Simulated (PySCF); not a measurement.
# MP2/6-31+G(d) (spherical functions) run of CH6N2Si2 (SMILES N#C[SiH2][SiH2]N)

What is the vertical singlet–triplet gap of CH6N2Si2 at MP2/6-31+G* (spherical functions)? The job is set up through a Python script.

The calculation is run with PySCF 2.14.0.

## Step 1: The structure to begin with

CH6N2Si2: 11 atoms, total charge 0, spin state singlet. As SMILES, `N#C[SiH2][SiH2]N`. The shape is that of a GFN2-xTB optimisation. This is one conformer, not always the lowest.

Bond lengths: N1–C2 1.147 Å, C2–Si3 1.866 Å, Si3–Si4 2.323 Å, Si4–N5 1.725 Å, Si3–H6 1.472 Å, Si3–H7 1.471 Å, Si4–H8 1.466 Å, Si4–H9 1.466 Å, N5–H10 1.006 Å, N5–H11 1.006 Å. Some angles: N1–C2–Si3 178.5°, C2–Si3–Si4 109.6°, Si3–Si4–N5 114.5°, C2–Si3–H6 102.9°, C2–Si3–H7 103.0°, Si4–Si3–H6 116.5°, Si4–Si3–H7 116.7°, Si3–Si4–H8 111.5°, Si3–Si4–H9 111.4°, N5–Si4–H8 103.8°.

## Step 2: The energy at MP2/6-31+G(d) (spherical functions)

File input.py:

```python
from pyscf import gto, scf, mp

mol = gto.M(
    atom='''
N     -6.737082     1.381522     1.483832
C     -4.618245     1.675790     1.139014
Si    -1.159989     2.064998     0.574741
Si     0.612781    -1.822527    -0.433276
N      3.821744    -1.739814    -1.003463
H     -0.278489     3.260458     2.926316
H     -1.063972     4.029879    -1.390253
H     -0.450492    -2.848743    -2.775573
H      0.352585    -3.624381     1.654077
H      4.485756    -0.952535    -2.601624
H      5.035402    -1.424665     0.426190
''',
    verbose=3,
    unit='bohr',
    basis='6-31+g*',
    charge=0,
    max_memory=1860,
    spin=0,
)

mf = scf.RHF(mol)
mf.conv_tol = 1e-10
mf.kernel()
if not mf.converged:
    mf = mf.newton().run(mf.mo_coeff, mf.mo_occ)

pt = mp.MP2(mf, frozen=13).run()
e_final = pt.e_tot
print('E(%s) = %.9f' % ('MP2', e_final))
```

Launch:

```console
OMP_NUM_THREADS=1 python input.py
```

Log:

```text
converged SCF energy = -728.114012260247
E(RMP2) = -728.713322361108  E_corr = -0.599310100860698
E(SCS-RMP2) = -728.707833306749  E_corr = -0.593821046502113
E(MP2) = -728.713322361
```

Wall time 5.1 s (1 thread of Arm Neoverse V1, shared host); peak memory 0.31 GiB.

## Step 3: The triplet at the same level

File run.py:

```python
from pyscf import gto, mp

molecule = gto.M(
    atom='''
N     -6.737082     1.381522     1.483832
C     -4.618245     1.675790     1.139014
Si    -1.159989     2.064998     0.574741
Si     0.612781    -1.822527    -0.433276
N      3.821744    -1.739814    -1.003463
H     -0.278489     3.260458     2.926316
H     -1.063972     4.029879    -1.390253
H     -0.450492    -2.848743    -2.775573
H      0.352585    -3.624381     1.654077
H      4.485756    -0.952535    -2.601624
H      5.035402    -1.424665     0.426190
''',
    spin=2,
    basis='6-31+g*',
    unit='bohr',
    verbose=4,
    max_memory=1860,
)

hf = molecule.UHF()
hf.conv_tol = 1e-10
hf.kernel()
if not hf.converged:
    hf = hf.newton().run(hf.mo_coeff, hf.mo_occ)

pt = mp.MP2(hf, frozen=13).run()
e_final = pt.e_tot
print('Final energy', e_final)
```

Launch:

```console
OMP_NUM_THREADS=1 python run.py
```

Log:

```text
PySCF version 2.14.0

[INPUT] num. atoms = 11
[INPUT] num. electrons = 54
[INPUT] charge = 0
[INPUT] spin (= nelec alpha-beta = 2S) = 2
[INPUT] symmetry False subgroup None
[INPUT] Mole.unit = bohr
[INPUT] Symbol           X                Y                Z      unit          X                Y                Z       unit  Magmom
[INPUT]  1 N     -3.565110262499   0.731069958785   0.785210079234 AA   -6.737082000000   1.381522000000   1.483832000000 Bohr   0.0
[INPUT]  2 C     -2.443870008445   0.886789878288   0.602740251719 AA   -4.618245000000   1.675790000000   1.139014000000 Bohr   0.0
[INPUT]  3 Si    -0.613839743718   1.092749882195   0.304139839381 AA   -1.159989000000   2.064998000000   0.574741000000 Bohr   0.0
[INPUT]  4 Si     0.324269740485  -0.964439754686  -0.229279785239 AA    0.612781000000  -1.822527000000  -0.433276000000 Bohr   0.0
[INPUT]  5 N      2.022379830770  -0.920669920040  -0.531009751601 AA    3.821744000000  -1.739814000000  -1.003463000000 Bohr   0.0
[INPUT]  6 H     -0.147370032292   1.725360070762   1.548539739151 AA   -0.278489000000   3.260458000000   2.926316000000 Bohr   0.0
[INPUT]  7 H     -0.563029735457   2.132520129565  -0.735690205013 AA   -1.063972000000   4.029879000000  -1.390253000000 Bohr   0.0
[INPUT]  8 H     -0.238390100102  -1.507489875368  -1.468769978845 AA   -0.450492000000  -2.848743000000  -2.775573000000 Bohr   0.0
[INPUT]  9 H      0.186579946912  -1.917939828891   0.875299853507 AA    0.352585000000  -3.624381000000   1.654077000000 Bohr   0.0
[INPUT] 10 H      2.373759848948  -0.504059814604  -1.376720132183 AA    4.485756000000  -0.952535000000  -2.601624000000 Bohr   0.0
[INPUT] 11 H      2.664619986221  -0.753900251195   0.225530035522 AA    5.035402000000  -1.424665000000   0.426190000000 Bohr   0.0

nuclear repulsion = 248.156414513639
number of shells = 56
number of NR pGTOs = 227
number of NR cGTOs = 110
basis = 6-31+g*
ecp = {}

[... 20 lines left out ...]
[... the frontier-level lines of each cycle are left out ...]
[... 5 lines left out ...]
[... 72 lines left out ...]
cycle= 20 E= -727.934540452085  delta_E= -2.21e-07  |g|= 9.8e-05  |ddm|= 0.00419
cycle= 21 E= -727.934540597448  delta_E= -1.45e-07  |g|= 5.71e-05  |ddm|= 0.00338
cycle= 22 E= -727.934540644813  delta_E= -4.74e-08  |g|= 2.31e-05  |ddm|= 0.00185
cycle= 23 E= -727.934540648459  delta_E= -3.65e-09  |g|= 1.05e-05  |ddm|= 0.00138
cycle= 24 E= -727.934540649083  delta_E= -6.24e-10  |g|= 6.11e-06  |ddm|= 0.000895
cycle= 25 E= -727.934540649225  delta_E= -1.42e-10  |g|= 3.45e-06  |ddm|= 0.000421
cycle= 26 E= -727.934540649266  delta_E= -4.04e-11  |g|= 1.84e-06  |ddm|= 0.000284
Extra cycle  E= -727.934540649272  delta_E= -6.48e-12  |g|= 1.39e-06  |ddm|= 5.33e-05
converged SCF energy = -727.934540649272  <S^2> = 2.0141472  2S+1 = 3.0094167

******** <class 'pyscf.mp.ump2.UMP2'> ********
nocc = (np.int64(15), np.int64(13)), nmo = (97, 97)
frozen orbitals 13
E(UMP2) = -728.510550098958  E_corr = -0.576009449686072
E(SCS-UMP2) = -728.502945847748  E_corr = -0.568405198476375
E_corr(same-spin) = -0.141699393631052
E_corr(oppo-spin) = -0.43431005605502
Final energy -728.5105500989582
```

Run time: 11 s. Hardware: 1 thread of Arm Neoverse V1, shared host; peak memory 0.34 GiB.

## Step 4: Outcome

At MP2/6-31+G* (spherical functions), 13 core orbitals frozen:

```
                                                           quantity          value
                                              singlet: total energy  -728.71332 Eh
                      singlet: dipole moment (Hartree–Fock density)         5.09 D
                       singlet: HOMO energy (Hartree–Fock orbitals)      -10.70 eV
                       singlet: LUMO energy (Hartree–Fock orbitals)        1.17 eV
                     singlet: HOMO–LUMO gap (Hartree–Fock orbitals)       11.87 eV
              singlet: correlation energy (13 core orbitals frozen)     -599.3 mEh
                                              triplet: total energy  -728.51055 Eh
                      triplet: dipole moment (Hartree–Fock density)         4.70 D
triplet: HOMO energy (Hartree–Fock orbitals) (highest over α and β)       -4.22 eV
 triplet: LUMO energy (Hartree–Fock orbitals) (lowest over α and β)       -1.65 eV
              triplet: correlation energy (13 core orbitals frozen)     -576.0 mEh
                         triplet: ⟨S²⟩ of the reference determinant          2.014
                   vertical energy of the triplet above the singlet       5.518 eV
```

**Reading.** At this shape the triplet lies 5.52 eV (532 kJ/mol) above the singlet. Mulliken charges (singlet) of the mean-field density run from -1.23 on N5 to +0.74 on Si4; in a basis this large or diffuse they mean little. Mulliken charges (triplet) of the mean-field density run from -0.94 on Si4 to +0.97 on Si3; in a basis this large or diffuse they mean little.
